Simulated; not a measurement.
A first try at vertical energies of changing the electron count of CH₈GaN, SMILES [CH3][GaH2-][NH3+], using the program, Python API.

Script `ip_ch8gan.py`:
```python
import dft as az

CUTOFF = "cc-pVDZ"
XC = "hf"


def single_point(molecule, charge=0, unpaired=0):
    calc = molecule.calculation().basis(CUTOFF).functional(XC)
    if charge:
        calc = calc.charge(charge)
    if unpaired:
        calc = calc.spin("collinear", total=unpaired)
    return calc.run(threads=1).report["free_energy_ev"]

geometry_ang = [
    ("C", (1.5474, 0.5629, -0.0205)),
    ("Ga", (0.055, -0.7641, -0.0583)),
    ("N", (-1.6136, 0.1571, 0.076)),
    ("H", (2.5175, 0.0305, -0.0984)),
    ("H", (1.4392, 1.2634, -0.8739)),
    ("H", (1.5113, 1.1309, 0.9317)),
    ("H", (0.2086, -1.7789, 1.182)),
    ("H", (0.1038, -1.5865, -1.4414)),
    ("H", (-1.7182, 0.8192, -0.7249)),
    ("H", (-1.6505, 0.6948, 0.9705)),
    ("H", (-2.4005, -0.5293, 0.0571)),
]
ch8gan = az.Crystal.molecule()
for symbol, xyz in geometry_ang:
    ch8gan = ch8gan.atom(symbol, xyz)

parent = single_point(ch8gan, 0, 0)
cation = single_point(ch8gan, 1, 1)
print(f"E(N)   = {parent:.5f} eV")
print(f"E(N-1) = {cation:.5f} eV  (1 unpaired)")
print(f"vertical ionisation energy {cation - parent:.3f} eV")
```

```console
$ python ip_ch8gan.py
Traceback (most recent call last):
  File "ip_ch8gan.py", line 32, in <module>
    parent = single_point(ch8gan, 0, 0)
  File "ip_ch8gan.py", line 8, in single_point
    calc = molecule.calculation().basis(CUTOFF).functional(XC)
           ~~~~~~~~~~~~~~~~~~~~~~~~~~~~^^^^^^^^
  ...
dft.errors.InputError: .basis: cutoff (an energy: a number in eV, or e.g. 30 * az.Ry) is a number, got 'cc-pVDZ'
$ echo $?
1
```
(Library frames cut from the traceback.)

Find the fault and give the corrected script.

The fault: the basis name must go under gaussian=. Mended:

The script, `ip_ch8gan.py`:
```python
import dft as az

BASIS = "cc-pVDZ"
XC = "hf"


def single_point(molecule, charge=0, unpaired=0):
    calc = molecule.calculation().basis(gaussian=BASIS).functional(XC)
    if charge:
        calc = calc.charge(charge)
    if unpaired:
        calc = calc.spin("collinear", total=unpaired)
    return calc.run(threads=1).report["free_energy_ev"]

geometry_ang = [
    ("C", (1.5474, 0.5629, -0.0205)),
    ("Ga", (0.055, -0.7641, -0.0583)),
    ("N", (-1.6136, 0.1571, 0.076)),
    ("H", (2.5175, 0.0305, -0.0984)),
    ("H", (1.4392, 1.2634, -0.8739)),
    ("H", (1.5113, 1.1309, 0.9317)),
    ("H", (0.2086, -1.7789, 1.182)),
    ("H", (0.1038, -1.5865, -1.4414)),
    ("H", (-1.7182, 0.8192, -0.7249)),
    ("H", (-1.6505, 0.6948, 0.9705)),
    ("H", (-2.4005, -0.5293, 0.0571)),
]
ch8gan = az.Crystal.molecule()
for symbol, xyz in geometry_ang:
    ch8gan = ch8gan.atom(symbol, xyz)

parent = single_point(ch8gan, 0, 0)
cation = single_point(ch8gan, 1, 1)
print(f"E(N)   = {parent:.5f} eV")
print(f"E(N-1) = {cation:.5f} eV  (1 unpaired)")
print(f"vertical ionisation energy {cation - parent:.3f} eV")
```

After the fix:

```console
$ python ip_ch8gan.py
E(N)   = -54971.75911 eV
E(N-1) = -54963.89992 eV  (1 unpaired)
vertical ionisation energy 7.859 eV
```

Total energies depend on the basis set; only differences at equal settings carry meaning. The geometry is a force-field or estimated start, not a minimum of this method, and the basis set is short of its limit. All parts are taken at fixed geometry, without zero-point energy. At an unrelaxed start these energies can be a whole eV from those at the minimum, and a small affinity can change sign. Hartree-Fock leaves correlation out, so bond, atomisation and ionisation energies come out well too low. Run time: 9.4 s on 1 thread of Arm Neoverse V2, with other jobs on the host, peak memory 0.28 GiB.
